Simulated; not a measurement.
# Shell filling in a hard-walled sphere of radius 2.69 bohr*, N = 21 to 26

Aim: add electrons one at a time to a hard-walled sphere of radius 2.69 bohr*, try the lowest free levels for each, keep the configuration of least energy, and see where shells close.

Method: non-relativistic spin-polarised Kohn-Sham, PBEsol, spherically averaged shells; computed with a radial solver, version 2.

**1. The system**

| Property | Result |
| --- | --- |
| well | a hard-walled sphere of radius 2.69 bohr* |
| functional | PBEsol |
| levels | named by radial order: 1s, 1p, 1d, 2s, 1f and so on |
| units | effective atomic units, hartree* and bohr* |
| configuration carried in | 1s2 1p6 1d10 1f(up 2, down 0) (N = 20, energy 130.149351) |

The runs follow, count by count.

**2. N = 21**

Trying: add 1f up. Settings of this run:

```ini
kind = hard wall
xc = PBESOL
radius = 2.69  # bohr
z = 0  # e
electrons = 21
background = 0  # e
configuration = 1s2 1p6 1d10 1f(up 3, down 0)
```

Run with:

```
> python run_model.py task.json out
```

task.json names the series; the program runs every candidate in turn, and a move starts from the lowest state found so far. In the records, mag is the spin moment and err the last SCF error; their hartree and bohr are effective units.

Results of the run (chosen fields of its result record, rounded):

```text
{
  "status": "converged",
  "energy_total [hartree]": 142.733885,
  "energy_kinetic [hartree]": 47.05006,
  "energy_external [hartree]": 0.0,
  "energy_hartree [hartree]": 108.2306,
  "energy_xc [hartree]": -12.54675,
  "energy_background [hartree]": 0.0,
  "orbitals [level, occupation, hartree, mean radius in bohr]": [
    ["1s up", 1, 10.8304, 1.72418],
    ["1p up", 3, 11.2406, 1.82453],
    ["1d up", 5, 11.911, 1.901],
    ["1f up", 3, 12.8063, 1.96154],
    ["1s down", 1, 10.878, 1.71497],
    ["1p down", 3, 11.294, 1.81976],
    ["1d down", 5, 11.9685, 1.89827]
  ],
  "r2_mean [bohr^2]": 3.627904,
  "mag [bohr magneton]": 3,
  "err": 1.6e-10
}
```

Trying: add 1f down. Changed: configuration = 1s2 1p6 1d10 1f(up 2, down 1).

Result:

```text
{
  "status": "converged",
  "energy_total [hartree]": 142.774079,
  "energy_kinetic [hartree]": 47.0515,
  "energy_external [hartree]": 0.0,
  "energy_hartree [hartree]": 108.2288,
  "energy_xc [hartree]": -12.50619,
  "energy_background [hartree]": 0.0,
  "orbitals [level, occupation, hartree, mean radius in bohr]": [
    ["1s up", 1, 10.8452, 1.7214],
    ["1p up", 3, 11.2572, 1.82311],
    ["1d up", 5, 11.9289, 1.9002],
    ["1f up", 2, 12.825, 1.96108],
    ["1s down", 1, 10.861, 1.71836],
    ["1p down", 3, 11.2749, 1.82154],
    ["1d down", 5, 11.9479, 1.89931],
    ["1f down", 1, 12.8451, 1.96054]
  ],
  "r2_mean [bohr^2]": 3.628055,
  "mag [bohr magneton]": 1,
  "err": 1.6e-09
}
```

Trying: add 2s up. Changed: configuration = 1s2 1p6 1d10 2s(up 1, down 0) 1f(up 2, down 0).

Result:

```text
{
  "status": "converged",
  "energy_total [hartree]": 143.017321,
  "energy_kinetic [hartree]": 46.51918,
  "energy_external [hartree]": 0.0,
  "energy_hartree [hartree]": 108.9401,
  "energy_xc [hartree]": -12.44199,
  "energy_background [hartree]": 0.0,
  "orbitals [level, occupation, hartree, mean radius in bohr]": [
    ["1s up", 1, 10.8778, 1.73547],
    ["1p up", 3, 11.2815, 1.83239],
    ["1d up", 5, 11.9452, 1.9063],
    ["2s up", 1, 13.1549, 1.21308],
    ["1f up", 2, 12.8349, 1.96514],
    ["1s down", 1, 10.9345, 1.74778],
    ["1p down", 3, 11.3296, 1.83393],
    ["1d down", 5, 11.9917, 1.90548]
  ],
  "r2_mean [bohr^2]": 3.559472,
  "mag [bohr magneton]": 3,
  "err": 1.4e-09
}
```

Trying: move 1f up to 1f down: the same state as a run above.

Trying: move 1f up to 2s up: the same state as a run above.

| candidate | configuration | above the lowest (hartree*) |
| --- | --- | --- |
| add 1f up | 1s2 1p6 1d10 1f(up 3, down 0) | lowest |
| add 1f down | 1s2 1p6 1d10 1f(up 2, down 1) | 0.0402 |
| add 2s up | 1s2 1p6 1d10 2s(up 1, down 0) 1f(up 2, down 0) | 0.283 |
| move 1f up to 1f down | 1s2 1p6 1d10 1f(up 2, down 1) | 0.0402 |
| move 1f up to 2s up | 1s2 1p6 1d10 2s(up 1, down 0) 1f(up 2, down 0) | 0.283 |

Kept: 1s2 1p6 1d10 1f(up 3, down 0).

**3. 22 electrons**

Trying: add 1f up. Settings of this run:

```ini
kind = hard wall
xc = PBESOL
radius = 2.69  # bohr
z = 0  # e
electrons = 22
background = 0  # e
configuration = 1s2 1p6 1d10 1f(up 4, down 0)
```

Results of the run (chosen fields of its result record, rounded):

```text
{
  "status": "converged",
  "energy_total [hartree]": 155.762128,
  "energy_kinetic [hartree]": 50.81151,
  "energy_external [hartree]": 0.0,
  "energy_hartree [hartree]": 118.3093,
  "energy_xc [hartree]": -13.35869,
  "energy_background [hartree]": 0.0,
  "orbitals [level, occupation, hartree, mean radius in bohr]": [
    ["1s up", 1, 11.2895, 1.73347],
    ["1p up", 3, 11.6944, 1.83076],
    ["1d up", 5, 12.3596, 1.90558],
    ["1f up", 4, 13.2502, 1.9651],
    ["1s down", 1, 11.3516, 1.72196],
    ["1p down", 3, 11.7636, 1.82482],
    ["1d down", 5, 12.434, 1.9022]
  ],
  "r2_mean [bohr^2]": 3.659612,
  "mag [bohr magneton]": 4,
  "err": 2.2e-10
}
```

Trying: add 1f down. Changed: configuration = 1s2 1p6 1d10 1f(up 3, down 1).

Result:

```text
{
  "status": "converged",
  "energy_total [hartree]": 155.820427,
  "energy_kinetic [hartree]": 50.81346,
  "energy_external [hartree]": 0.0,
  "energy_hartree [hartree]": 118.3069,
  "energy_xc [hartree]": -13.29991,
  "energy_background [hartree]": 0.0,
  "orbitals [level, occupation, hartree, mean radius in bohr]": [
    ["1s up", 1, 11.3037, 1.73096],
    ["1p up", 3, 11.7101, 1.8295],
    ["1d up", 5, 12.3764, 1.90489],
    ["1f up", 3, 13.2678, 1.9647],
    ["1s down", 1, 11.3346, 1.72528],
    ["1p down", 3, 11.7445, 1.82657],
    ["1d down", 5, 12.4134, 1.90323],
    ["1f down", 1, 13.3065, 1.96371]
  ],
  "r2_mean [bohr^2]": 3.659803,
  "mag [bohr magneton]": 2,
  "err": 9.9e-11
}
```

Trying: add 2s up. Changed: configuration = 1s2 1p6 1d10 2s(up 1, down 0) 1f(up 3, down 0).

Result:

```text
{
  "status": "converged",
  "energy_total [hartree]": 156.073865,
  "energy_kinetic [hartree]": 50.28127,
  "energy_external [hartree]": 0.0,
  "energy_hartree [hartree]": 119.0319,
  "energy_xc [hartree]": -13.23933,
  "energy_background [hartree]": 0.0,
  "orbitals [level, occupation, hartree, mean radius in bohr]": [
    ["1s up", 1, 11.3359, 1.74453],
    ["1p up", 3, 11.7344, 1.83852],
    ["1d up", 5, 12.3931, 1.91084],
    ["2s up", 1, 13.6267, 1.21044],
    ["1f up", 3, 13.2782, 1.96866],
    ["1s down", 1, 11.4074, 1.7543],
    ["1p down", 3, 11.799, 1.83888],
    ["1d down", 5, 12.4571, 1.90939]
  ],
  "r2_mean [bohr^2]": 3.593633,
  "mag [bohr magneton]": 4,
  "err": 5.7e-10
}
```

Trying: move 1f up to 1f down: the same state as a run above.

Trying: move 1f up to 2s up: the same state as a run above.

| candidate | configuration | above the lowest (hartree*) |
| --- | --- | --- |
| add 1f up | 1s2 1p6 1d10 1f(up 4, down 0) | lowest |
| add 1f down | 1s2 1p6 1d10 1f(up 3, down 1) | 0.0583 |
| add 2s up | 1s2 1p6 1d10 2s(up 1, down 0) 1f(up 3, down 0) | 0.312 |
| move 1f up to 1f down | 1s2 1p6 1d10 1f(up 3, down 1) | 0.0583 |
| move 1f up to 2s up | 1s2 1p6 1d10 2s(up 1, down 0) 1f(up 3, down 0) | 0.312 |

Kept: 1s2 1p6 1d10 1f(up 4, down 0).

From the same record, its empty bound levels (hartree) and its density (bohr, e/bohr³):

```text
empty: [["2s up", 13.571], ["2p up", 14.811], ["1g up", 14.347], ["2d up", 16.267], ["2s down", 13.594], ["1f down", 13.328], ["2p down", 14.844], ["1g down", 14.427], ["2d down", 16.308]]
r: [0.07652, 0.2104, 0.3443, 0.4782, 0.6121, 0.746, 0.8798, 1.014, 1.148, 1.282, 1.415, 1.549, 1.683, 1.817, 1.951, 2.085, 2.219, 2.353, 2.486, 2.62]
n: [0.0258, 0.02862, 0.03468, 0.04507, 0.06133, 0.08535, 0.1191, 0.1645, 0.222, 0.2905, 0.3648, 0.4379, 0.4966, 0.5252, 0.5092, 0.4407, 0.3262, 0.1908, 0.07433, 0.008755]
```

**4. 23 electrons**

Trying: add 1f up. Settings of this run:

```ini
kind = hard wall
xc = PBESOL
radius = 2.69  # bohr
z = 0  # e
electrons = 23
background = 0  # e
configuration = 1s2 1p6 1d10 1f(up 5, down 0)
```

Results of the run (chosen fields of its result record, rounded):

```text
{
  "status": "converged",
  "energy_total [hartree]": 169.23442,
  "energy_kinetic [hartree]": 54.59288,
  "energy_external [hartree]": 0.0,
  "energy_hartree [hartree]": 128.8319,
  "energy_xc [hartree]": -14.19031,
  "energy_background [hartree]": 0.0,
  "orbitals [level, occupation, hartree, mean radius in bohr]": [
    ["1s up", 1, 11.7483, 1.74238],
    ["1p up", 3, 12.148, 1.83677],
    ["1d up", 5, 12.8083, 1.91003],
    ["1f up", 5, 13.6944, 1.96856],
    ["1s down", 1, 11.8243, 1.72884],
    ["1p down", 3, 12.2324, 1.8298],
    ["1d down", 5, 12.8987, 1.90607]
  ],
  "r2_mean [bohr^2]": 3.689312,
  "mag [bohr magneton]": 5,
  "err": 7.2e-10
}
```

Trying: add 1f down. Changed: configuration = 1s2 1p6 1d10 1f(up 4, down 1).

Result:

```text
{
  "status": "converged",
  "energy_total [hartree]": 169.30978,
  "energy_kinetic [hartree]": 54.59525,
  "energy_external [hartree]": 0.0,
  "energy_hartree [hartree]": 128.8289,
  "energy_xc [hartree]": -14.11436,
  "energy_background [hartree]": 0.0,
  "orbitals [level, occupation, hartree, mean radius in bohr]": [
    ["1s up", 1, 11.7618, 1.74011],
    ["1p up", 3, 12.1629, 1.83563],
    ["1d up", 5, 12.8243, 1.90941],
    ["1f up", 4, 13.711, 1.96821],
    ["1s down", 1, 11.8072, 1.7321],
    ["1p down", 3, 12.2132, 1.83152],
    ["1d down", 5, 12.8781, 1.90708],
    ["1f down", 1, 13.7673, 1.96682]
  ],
  "r2_mean [bohr^2]": 3.689528,
  "mag [bohr magneton]": 3,
  "err": 2.7e-10
}
```

Trying: add 2s up. Changed: configuration = 1s2 1p6 1d10 2s(up 1, down 0) 1f(up 4, down 0).

Result:

```text
{
  "status": "converged",
  "energy_total [hartree]": 169.573859,
  "energy_kinetic [hartree]": 54.06341,
  "energy_external [hartree]": 0.0,
  "energy_hartree [hartree]": 129.5674,
  "energy_xc [hartree]": -14.05694,
  "energy_background [hartree]": 0.0,
  "orbitals [level, occupation, hartree, mean radius in bohr]": [
    ["1s up", 1, 11.7936, 1.75321],
    ["1p up", 3, 12.1872, 1.84444],
    ["1d up", 5, 12.8412, 1.91523],
    ["2s up", 1, 14.0981, 1.20798],
    ["1f up", 4, 13.7218, 1.97209],
    ["1s down", 1, 11.8794, 1.76072],
    ["1p down", 3, 12.2675, 1.84374],
    ["1d down", 5, 12.9218, 1.91323]
  ],
  "r2_mean [bohr^2]": 3.625594,
  "mag [bohr magneton]": 5,
  "err": 1.8e-10
}
```

Trying: move 1f up to 1f down: the same state as a run above.

Trying: move 1f up to 2s up: the same state as a run above.

| candidate | configuration | above the lowest (hartree*) |
| --- | --- | --- |
| add 1f up | 1s2 1p6 1d10 1f(up 5, down 0) | lowest |
| add 1f down | 1s2 1p6 1d10 1f(up 4, down 1) | 0.0754 |
| add 2s up | 1s2 1p6 1d10 2s(up 1, down 0) 1f(up 4, down 0) | 0.339 |
| move 1f up to 1f down | 1s2 1p6 1d10 1f(up 4, down 1) | 0.0754 |
| move 1f up to 2s up | 1s2 1p6 1d10 2s(up 1, down 0) 1f(up 4, down 0) | 0.339 |

Kept: 1s2 1p6 1d10 1f(up 5, down 0).

[end of part 1 of 2]
